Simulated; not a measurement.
# A Ba vacancy in perovskite BaZrO3, 39 atoms, charge −2

Wanted: path and barrier of the jump (PBEsol and HSE06).

Program: an electronic-structure code, PAW, plane waves. These are calculated values, not measurements.

## (1) The system as built

39 atoms (7 Ba, 8 Zr, 24 O); a = 8.362 Å, b = 8.362 Å, c = 8.362 Å, α = 90.00°, β = 90.00°, γ = 90.00°. All atoms were shaken off their sites by about 0.02 Å along each axis; atoms next to an added one may be pushed further to make room. Defect site 1: (0.500, 0.500, 0.500).

Steps to follow: (2) PBEsol relaxation at the single k point (¼, ¼, ¼), on 1 × NVIDIA GB200 with 8 threads of Arm Neoverse-V2; (3) HSE06 single point at the single k point (¼, ¼, ¼), on 1 × NVIDIA GB200 with 8 threads of Arm Neoverse-V2; (4) PBEsol band at the single k point (¼, ¼, ¼), on 1 × NVIDIA GB200 with 8 threads of Arm Neoverse-V2; (5) HSE06 single point at the single k point (¼, ¼, ¼), on 1 × NVIDIA GB200 with 8 threads of Arm Neoverse-V2.

## (2) Relaxation of the positions (PBEsol)

The input, in.yaml:

```yaml
crystal:
  lattice:
    - [8.361961, 0.000000, 0.000000]
    - [0.000000, 8.361961, 0.000000]
    - [0.000000, 0.000000, 8.361961]
  atoms:
    - { symbol: Ba, position: [0.001675, 0.997557, 0.996085] }
    - { symbol: Ba, position: [0.000111, 0.999366, 0.500712] }
    - { symbol: Ba, position: [0.998866, 0.498108, 0.999577] }
    - { symbol: Ba, position: [0.997283, 0.498863, 0.500439] }
    - { symbol: Ba, position: [0.499659, 0.999140, 0.999567] }
    - { symbol: Ba, position: [0.498392, 0.998493, 0.505512] }
    - { symbol: Ba, position: [0.499166, 0.503566, 0.000179] }
    - { symbol: Zr, position: [0.251935, 0.252042, 0.251838] }
    - { symbol: Zr, position: [0.249788, 0.244656, 0.747340] }
    - { symbol: Zr, position: [0.249630, 0.752337, 0.248614] }
    - { symbol: Zr, position: [0.250646, 0.749856, 0.747619] }
    - { symbol: Zr, position: [0.749311, 0.246679, 0.249550] }
    - { symbol: Zr, position: [0.747213, 0.249327, 0.748610] }
    - { symbol: Zr, position: [0.751697, 0.753553, 0.248808] }
    - { symbol: Zr, position: [0.754413, 0.747243, 0.752067] }
    - { symbol: O, position: [0.253612, 0.245053, 0.002539] }
    - { symbol: O, position: [0.252327, 0.252851, 0.497947] }
    - { symbol: O, position: [0.247839, 0.752937, 0.994471] }
    - { symbol: O, position: [0.250680, 0.749085, 0.497881] }
    - { symbol: O, position: [0.748113, 0.251180, 0.996195] }
    - { symbol: O, position: [0.750459, 0.249961, 0.500332] }
    - { symbol: O, position: [0.748811, 0.744141, 0.000973] }
    - { symbol: O, position: [0.749657, 0.751219, 0.496956] }
    - { symbol: O, position: [0.000626, 0.246381, 0.252307] }
    - { symbol: O, position: [0.000171, 0.249956, 0.752409] }
    - { symbol: O, position: [0.002190, 0.749470, 0.248179] }
    - { symbol: O, position: [0.998108, 0.751935, 0.751098] }
    - { symbol: O, position: [0.496785, 0.246897, 0.248658] }
    - { symbol: O, position: [0.503974, 0.251978, 0.750979] }
    - { symbol: O, position: [0.497702, 0.751425, 0.251410] }
    - { symbol: O, position: [0.499674, 0.756864, 0.751259] }
    - { symbol: O, position: [0.247520, 0.001149, 0.250744] }
    - { symbol: O, position: [0.255042, 0.997978, 0.749779] }
    - { symbol: O, position: [0.246429, 0.497993, 0.246406] }
    - { symbol: O, position: [0.247200, 0.497046, 0.745960] }
    - { symbol: O, position: [0.748723, 0.997775, 0.249360] }
    - { symbol: O, position: [0.751284, 0.001685, 0.749046] }
    - { symbol: O, position: [0.751469, 0.496387, 0.250499] }
    - { symbol: O, position: [0.745151, 0.502172, 0.749715] }
  symmetry: { detect: false }
kpoints:
  mp_grid: { grid: [1, 1, 1], shift: [0.25, 0.25, 0.25] }
hamiltonian:
  xc: pbesol
total_charge: -2
scf:
  occupations: { method: fermi_dirac, width: 0.01 }
relax:
  f_tol: 0.03
  max_steps: 80
  escape_saddle: false
  adjacent_minimum: "off"
output:
  forces: true
  eigenvalues: true
  populations: true
  charged_corrections: { epsilon: 40 }
```

Command:

```console
$ dft run in.yaml --threads 8 --pin off --max-ram 118750MiB --runs-dir r --events-out ev --progress --plain --backend cuda --devices 0, --max-vram 170GiB
```

Only the run's report was kept, not its log:

| item | value |
| --- | --- |
| plane waves | 11459 |
| k points | 1 |
| bands | 195 |
| electrons | 312 |
| SCF iterations of the last step | 5 |
| free energy (eV) | -87575.0584 |
| E at zero smearing (eV) | -87575.0584 |
| Fermi energy (eV) | 10.803 |
| largest force (eV/Å) | 0.021 on atom 15 |
| monopole term (eV) | 0.244 |

Run time: 2.8 s. Hardware: 1 × NVIDIA GB200 with 8 threads of Arm Neoverse-V2, shared host; peak host memory 1.7 GiB.

The walk:

| accepted step | energy change (eV) | largest force component (eV/Å) | SCF cycles |
| --- | --- | --- | --- |
| 1 | 0.000 | 1.968 | 8 |
| 2 | -0.962 | 0.785 | 6 |
| 3 | -1.251 | 0.031 | 6 |
| 4 | -1.251 | 0.031 | 5 |
| 5 | -1.251 | 0.018 | 5 |

Largest shifts, less the median shift:

| atom | shift (Å) | dx | dy | dz |
| --- | --- | --- | --- | --- |
| O17 | 0.159 | -0.115 | -0.109 | 0.013 |
| O39 | 0.150 | 0.124 | -0.025 | 0.079 |
| O35 | 0.139 | -0.062 | 0.015 | 0.124 |
| O29 | 0.137 | -0.037 | -0.111 | 0.072 |
| O21 | 0.127 | 0.081 | -0.098 | -0.005 |
| O19 | 0.120 | -0.095 | 0.073 | 0.014 |
| O30 | 0.119 | 0.014 | 0.063 | -0.100 |
| O23 | 0.116 | 0.083 | 0.079 | 0.023 |

The shell about the vacant site (Å):

| atom | before (Å) | after (Å) | own shift (Å) |
| --- | --- | --- | --- |
| O19 | 2.947 | 3.067 | 0.122 |
| O39 | 2.926 | 3.071 | 0.151 |
| O38 | 2.962 | 3.072 | 0.113 |
| O31 | 3.005 | 3.075 | 0.076 |
| O29 | 2.951 | 3.075 | 0.131 |
| O30 | 2.957 | 3.077 | 0.124 |
| O35 | 2.949 | 3.078 | 0.138 |
| O17 | 2.926 | 3.078 | 0.153 |

At the single k point (¼, ¼, ¼) the filled levels end at 8.808 eV and the empty ones begin at 12.803 eV, a spacing of 4.00 eV. This point lies off Γ, so the spacing can exceed the gap by much.

## (3) Single point with HSE06

The input, in.yaml:

```yaml
crystal:
  lattice:
    - [8.361961, 0.000000, 0.000000]
    - [0.000000, 8.361961, 0.000000]
    - [0.000000, 0.000000, 8.361961]
  atoms:
    - { symbol: Ba, position: [0.999859, 0.999676, 0.999485] }
    - { symbol: Ba, position: [0.999990, 0.999337, 0.499669] }
    - { symbol: Ba, position: [0.999602, 0.499672, 0.999590] }
    - { symbol: Ba, position: [0.999771, 0.499545, 0.499539] }
    - { symbol: Ba, position: [0.499794, 0.999737, 0.999440] }
    - { symbol: Ba, position: [0.499772, 0.999239, 0.499594] }
    - { symbol: Ba, position: [0.499719, 0.499373, 0.999772] }
    - { symbol: Zr, position: [0.252103, 0.251822, 0.251886] }
    - { symbol: Zr, position: [0.251920, 0.251673, 0.747382] }
    - { symbol: Zr, position: [0.251936, 0.747433, 0.251687] }
    - { symbol: Zr, position: [0.251939, 0.747407, 0.747518] }
    - { symbol: Zr, position: [0.747687, 0.251680, 0.251706] }
    - { symbol: Zr, position: [0.747734, 0.251646, 0.747483] }
    - { symbol: Zr, position: [0.747747, 0.747526, 0.251659] }
    - { symbol: Zr, position: [0.747571, 0.747277, 0.747394] }
    - { symbol: O, position: [0.248347, 0.246502, 0.999422] }
    - { symbol: O, position: [0.238910, 0.240479, 0.499346] }
    - { symbol: O, position: [0.247942, 0.752408, 0.999431] }
    - { symbol: O, position: [0.239705, 0.758487, 0.499429] }
    - { symbol: O, position: [0.751147, 0.249003, 0.999597] }
    - { symbol: O, position: [0.760441, 0.238893, 0.499562] }
    - { symbol: O, position: [0.751679, 0.750653, 0.999588] }
    - { symbol: O, position: [0.759879, 0.761305, 0.499607] }
    - { symbol: O, position: [0.999632, 0.247757, 0.247167] }
    - { symbol: O, position: [0.999879, 0.248012, 0.751950] }
    - { symbol: O, position: [0.999724, 0.751178, 0.247766] }
    - { symbol: O, position: [0.999958, 0.751352, 0.750921] }
    - { symbol: O, position: [0.499629, 0.239020, 0.239555] }
    - { symbol: O, position: [0.499874, 0.239374, 0.759439] }
    - { symbol: O, position: [0.499759, 0.759587, 0.239270] }
    - { symbol: O, position: [0.500011, 0.760378, 0.759642] }
    - { symbol: O, position: [0.247808, 0.999399, 0.248756] }
    - { symbol: O, position: [0.248068, 0.999623, 0.749965] }
    - { symbol: O, position: [0.239679, 0.499346, 0.237938] }
    - { symbol: O, position: [0.240169, 0.499570, 0.760670] }
    - { symbol: O, position: [0.751623, 0.999649, 0.246899] }
    - { symbol: O, position: [0.752038, 0.999868, 0.752457] }
    - { symbol: O, position: [0.759909, 0.499609, 0.240401] }
    - { symbol: O, position: [0.760376, 0.499808, 0.759038] }
  symmetry: { detect: false }
kpoints:
  mp_grid: { grid: [1, 1, 1], shift: [0.25, 0.25, 0.25] }
hamiltonian:
  xc: hse06
total_charge: -2
scf:
  occupations: { method: fermi_dirac, width: 0.01 }
output:
  forces: true
  eigenvalues: true
  populations: true
  charged_corrections: { epsilon: 40 }
  eigenstates: { kpoints: [[0.25, 0.25, 0.25]], e_range: [-6.0, 6.0], localisation: true }
```

Command:

```console
$ dft run in.yaml --threads 8 --pin off --max-ram 118750MiB --runs-dir r --events-out ev --progress --plain --backend cuda --devices 0, --max-vram 170GiB
```

The log of this run was not kept. Its report gave:

| item | value |
| --- | --- |
| plane waves | 11459 |
| k points | 1 |
| bands | 195 |
| electrons | 312 |
| SCF iterations | 17 |
| outer exchange loops | 2 |
| free energy (eV) | -88831.2747 |
| E at zero smearing (eV) | -88831.2747 |
| Fermi energy (eV) | 10.707 |
| largest force (eV/Å) | 0.065 on atom 23 |
| monopole term (eV) | 0.244 |

Run time: 7.2 s. Hardware: 1 × NVIDIA GB200 with 8 threads of Arm Neoverse-V2, shared host; peak host memory 2.5 GiB.

Top filled level 7.903 eV, lowest empty level 13.517 eV: 5.61 eV apart at the single k point (¼, ¼, ¼). This point lies off Γ, so the spacing can exceed the gap by much.

Frontier states and how far they spread:

| level (eV) | spin | filling | atoms sharing it | main element | its share | largest atom |
| --- | --- | --- | --- | --- | --- | --- |
| -0.14 | both | 2.00 | 24.2 | O | 0.97 | – |
| -0.06 | both | 2.00 | 23.0 | O | 0.97 | – |
| -0.04 | both | 2.00 | 24.9 | O | 0.97 | – |
| -0.04 | both | 2.00 | 24.9 | O | 0.97 | – |
| 0.00 | both | 2.00 | 24.1 | O | 0.98 | – |
| 5.61 | both | 0.00 | 22.4 | Zr | 0.55 | – |
| 5.62 | both | 0.00 | 22.4 | Zr | 0.55 | – |
| 5.65 | both | 0.00 | 20.1 | Zr | 0.59 | – |

Forces by HSE06 reach 0.07 eV/Å at most on these atoms (on O23).

## (4) The band

in.yaml, as its differences from that of step 3:

```diff
@@ -49,3 +49,3 @@
 hamiltonian:
-  xc: hse06
+  xc: pbesol
 total_charge: -2
@@ -53,7 +53,46 @@
   occupations: { method: fermi_dirac, width: 0.01 }
-output:
-  forces: true
-  eigenvalues: true
-  populations: true
-  charged_corrections: { epsilon: 40 }
-  eigenstates: { kpoints: [[0.25, 0.25, 0.25]], e_range: [-6.0, 6.0], localisation: true }
+neb:
+  images: 5
+  f_tol: 0.06
+  max_iterations: 90
+  relax_end_points: true
+  final_atoms:
+    - { symbol: Ba, position: [0.999859, 0.999676, 0.999485] }
+    - { symbol: Ba, position: [0.999990, 0.999337, 0.499669] }
+    - { symbol: Ba, position: [0.999602, 0.499672, 0.999590] }
+    - { symbol: Ba, position: [0.999771, 0.499545, 0.499539] }
+    - { symbol: Ba, position: [0.499794, 0.999737, 0.999440] }
+    - { symbol: Ba, position: [0.500000, 0.500000, 0.500000] }
+    - { symbol: Ba, position: [0.499719, 0.499373, 0.999772] }
+    - { symbol: Zr, position: [0.252103, 0.251822, 0.251886] }
+    - { symbol: Zr, position: [0.251920, 0.251673, 0.747382] }
+    - { symbol: Zr, position: [0.251936, 0.747433, 0.251687] }
+    - { symbol: Zr, position: [0.251939, 0.747407, 0.747518] }
+    - { symbol: Zr, position: [0.747687, 0.251680, 0.251706] }
+    - { symbol: Zr, position: [0.747734, 0.251646, 0.747483] }
+    - { symbol: Zr, position: [0.747747, 0.747526, 0.251659] }
+    - { symbol: Zr, position: [0.747571, 0.747277, 0.747394] }
+    - { symbol: O, position: [0.248347, 0.246502, 0.999422] }
+    - { symbol: O, position: [0.238910, 0.240479, 0.499346] }
+    - { symbol: O, position: [0.247942, 0.752408, 0.999431] }
+    - { symbol: O, position: [0.239705, 0.758487, 0.499429] }
+    - { symbol: O, position: [0.751147, 0.249003, 0.999597] }
+    - { symbol: O, position: [0.760441, 0.238893, 0.499562] }
+    - { symbol: O, position: [0.751679, 0.750653, 0.999588] }
+    - { symbol: O, position: [0.759879, 0.761305, 0.499607] }
+    - { symbol: O, position: [0.999632, 0.247757, 0.247167] }
+    - { symbol: O, position: [0.999879, 0.248012, 0.751950] }
+    - { symbol: O, position: [0.999724, 0.751178, 0.247766] }
+    - { symbol: O, position: [0.999958, 0.751352, 0.750921] }
+    - { symbol: O, position: [0.499629, 0.239020, 0.239555] }
+    - { symbol: O, position: [0.499874, 0.239374, 0.759439] }
+    - { symbol: O, position: [0.499759, 0.759587, 0.239270] }
+    - { symbol: O, position: [0.500011, 0.760378, 0.759642] }
+    - { symbol: O, position: [0.247808, 0.999399, 0.248756] }
+    - { symbol: O, position: [0.248068, 0.999623, 0.749965] }
+    - { symbol: O, position: [0.239679, 0.499346, 0.237938] }
+    - { symbol: O, position: [0.240169, 0.499570, 0.760670] }
+    - { symbol: O, position: [0.751623, 0.999649, 0.246899] }
+    - { symbol: O, position: [0.752038, 0.999868, 0.752457] }
+    - { symbol: O, position: [0.759909, 0.499609, 0.240401] }
+    - { symbol: O, position: [0.760376, 0.499808, 0.759038] }
```

Command:

```console
$ dft run in.yaml --threads 8 --pin off --max-ram 118750MiB --runs-dir r --events-out ev --progress --plain --backend cuda --devices 0, --max-vram 170GiB
```

The log of this run was not kept. Its report gave:

| item | value |
| --- | --- |
| plane waves | 11459 |
| k points | 1 |
| bands | 195 |
| electrons | 312 |
| SCF iterations of the last step | 5 |
| free energy (eV) | -87570.8532 |
| E at zero smearing (eV) | -87570.8532 |
| Fermi energy (eV) | 10.305 |
| largest force (eV/Å) | 0.014 on atom 38 |

Wall time 25 s (1 × NVIDIA GB200 with 8 threads of Arm Neoverse-V2, shared host); peak host memory 2.1 GiB.

The converged band, image by image:

| image | path (Å) | energy (eV) | Ba6: x | y | z (Å) |
| --- | --- | --- | --- | --- | --- |
| 0 | 0.00 | 0.000 | 4.177 | 8.360 | 4.179 |
| 1 | 0.79 | 0.547 | 4.157 | 7.760 | 4.191 |
| 2 | 1.59 | 2.601 | 4.161 | 7.042 | 4.192 |
| 3 | 2.38 | 4.226 | 4.179 | 6.268 | 4.177 |
| 4 | 3.18 | 2.593 | 4.198 | 5.492 | 4.162 |
| 5 | 3.98 | 0.538 | 4.202 | 4.772 | 4.163 |
| 6 | 4.77 | 0.000 | 4.182 | 4.178 | 4.174 |

At the highest image the nearest atoms to Ba6 are O19 at 2.43 Å, O23 at 2.43 Å, O30 at 2.43 Å, O31 at 2.43 Å, Zr11 at 3.09 Å.

The barrier read from these images is 4.23 eV, at the single k point (¼, ¼, ¼) in a cell of 39 atoms; the order of the top was left open.

## (5) HSE06 single point

The input, in.yaml:

```yaml
crystal:
  lattice:
    - [8.361961, 0.000000, 0.000000]
    - [0.000000, 8.361961, 0.000000]
    - [0.000000, 0.000000, 8.361961]
  atoms:
    - { symbol: Ba, position: [0.000555, 0.020436, 0.998921] }
    - { symbol: Ba, position: [0.004199, 0.004379, 0.501394] }
    - { symbol: Ba, position: [0.999091, 0.478783, 0.000142] }
    - { symbol: Ba, position: [0.995472, 0.494834, 0.497671] }
    - { symbol: Ba, position: [0.497777, 0.004847, 0.995194] }
    - { symbol: Ba, position: [0.499812, 0.749604, 0.499524] }
    - { symbol: Ba, position: [0.501899, 0.494376, 0.003874] }
    - { symbol: Zr, position: [0.256392, 0.249677, 0.256094] }
    - { symbol: Zr, position: [0.256468, 0.250014, 0.742761] }
    - { symbol: Zr, position: [0.238143, 0.749791, 0.237536] }
    - { symbol: Zr, position: [0.238047, 0.749647, 0.761132] }
    - { symbol: Zr, position: [0.743193, 0.249201, 0.256304] }
    - { symbol: Zr, position: [0.743271, 0.249538, 0.742970] }
    - { symbol: Zr, position: [0.761608, 0.749569, 0.237933] }
    - { symbol: Zr, position: [0.761517, 0.749426, 0.761523] }
    - { symbol: O, position: [0.243894, 0.239753, 0.999151] }
    - { symbol: O, position: [0.228620, 0.260487, 0.499152] }
    - { symbol: O, position: [0.233269, 0.768084, 0.999440] }
    - { symbol: O, position: [0.209207, 0.741288, 0.499543] }
    - { symbol: O, position: [0.755773, 0.259468, 0.999925] }
    - { symbol: O, position: [0.771046, 0.238719, 0.499921] }
    - { symbol: O, position: [0.766396, 0.731100, 0.999625] }
    - { symbol: O, position: [0.790429, 0.757933, 0.499534] }
    - { symbol: O, position: [0.999399, 0.259650, 0.243974] }
    - { symbol: O, position: [0.000272, 0.239542, 0.755099] }
    - { symbol: O, position: [0.999725, 0.731348, 0.232956] }
    - { symbol: O, position: [0.999936, 0.767910, 0.766113] }
    - { symbol: O, position: [0.499396, 0.238792, 0.228215] }
    - { symbol: O, position: [0.500272, 0.260444, 0.770856] }
    - { symbol: O, position: [0.499654, 0.758086, 0.208759] }
    - { symbol: O, position: [0.500020, 0.741113, 0.790288] }
    - { symbol: O, position: [0.231443, 0.997972, 0.254522] }
    - { symbol: O, position: [0.256553, 0.998626, 0.743270] }
    - { symbol: O, position: [0.254630, 0.501342, 0.231323] }
    - { symbol: O, position: [0.233030, 0.502172, 0.766580] }
    - { symbol: O, position: [0.766613, 0.997040, 0.232477] }
    - { symbol: O, position: [0.745020, 0.997874, 0.767771] }
    - { symbol: O, position: [0.743142, 0.500584, 0.255808] }
    - { symbol: O, position: [0.768260, 0.501234, 0.744549] }
  symmetry: { detect: false }
kpoints:
  mp_grid: { grid: [1, 1, 1], shift: [0.25, 0.25, 0.25] }
hamiltonian:
  xc: hse06
total_charge: -2
scf:
  occupations: { method: fermi_dirac, width: 0.01 }
output:
  forces: true
  eigenvalues: true
  populations: true
  charged_corrections: { epsilon: 40 }
  eigenstates: { kpoints: [[0.25, 0.25, 0.25]], e_range: [-6.0, 6.0], localisation: true }
```

Command:

```console
$ dft run in.yaml --threads 8 --pin off --max-ram 118750MiB --runs-dir r --events-out ev --progress --plain --backend cuda --devices 0, --max-vram 170GiB
```

Only the run's report was kept, not its log:

| item | value |
| --- | --- |
| plane waves | 11459 |
| k points | 1 |
| bands | 195 |
| electrons | 312 |
| SCF iterations | 18 |
| outer exchange loops | 2 |
| free energy (eV) | -88826.6814 |
| E at zero smearing (eV) | -88826.6814 |
| Fermi energy (eV) | 10.168 |
| largest force (eV/Å) | 0.195 on atom 10 |
| monopole term (eV) | 0.244 |

Wall time 7.7 s (1 × NVIDIA GB200 with 8 threads of Arm Neoverse-V2, shared host); peak host memory 2.5 GiB.

Spacing of the frontier levels at the single k point (¼, ¼, ¼): 4.33 eV (8.000 to 12.335 eV). This point lies off Γ, so the spacing can exceed the gap by much.

Frontier states and how far they spread:

| level (eV) | spin | filling | atoms sharing it | main element | its share | largest atom |
| --- | --- | --- | --- | --- | --- | --- |
| -0.40 | both | 2.00 | 10.6 | O | 0.88 | O30 (0.15) |
| -0.26 | both | 2.00 | 23.7 | O | 0.96 | – |
| -0.23 | both | 2.00 | 23.3 | O | 0.95 | – |
| -0.20 | both | 2.00 | 20.9 | O | 0.97 | – |
| -0.11 | both | 2.00 | 18.1 | O | 0.93 | – |
| -0.10 | both | 2.00 | 20.2 | O | 0.96 | – |
| 0.00 | both | 2.00 | 9.2 | O | 0.97 | O24 (0.15) |
| 4.33 | both | 0.00 | 10.1 | Zr | 0.49 | Ba6 (0.17) |

## (6) Outcome

```
                   level         time  top filled to lowest empty (eV)
      PBEsol, relaxation  2.8 s (GPU)                             4.00
                   HSE06  7.2 s (GPU)                             5.61
HSE06, at the band's top  7.7 s (GPU)                             4.33
```

| quantity | value |
| --- | --- |
| relaxation | 5 recorded steps, 1.25 eV gained |
| largest shift | 0.16 Å (O17) |
| barrier forwards, backwards | 4.23, 4.23 eV |
| jump | Ba by 4.18 Å |
| band iterations | 13 |
| top less start by HSE06 | 4.59 eV |

**In words.** The relaxation lowers the energy by 1.25 eV; the largest shift is 0.16 Å (O17). Part of this undoes the random shake of the start. The PBEsol barrier is 4.23 eV forwards and 4.23 eV back, about 163 times kT at 300 K, without charge corrections. The cell's size and k points aren't converged for it. The program's check left the order of the top open. At the same k points, PBEsol gives a spacing 1.62 eV smaller than the 5.61 eV of HSE06. In a defect cell this spacing can involve defect levels, so it need not be the gap.
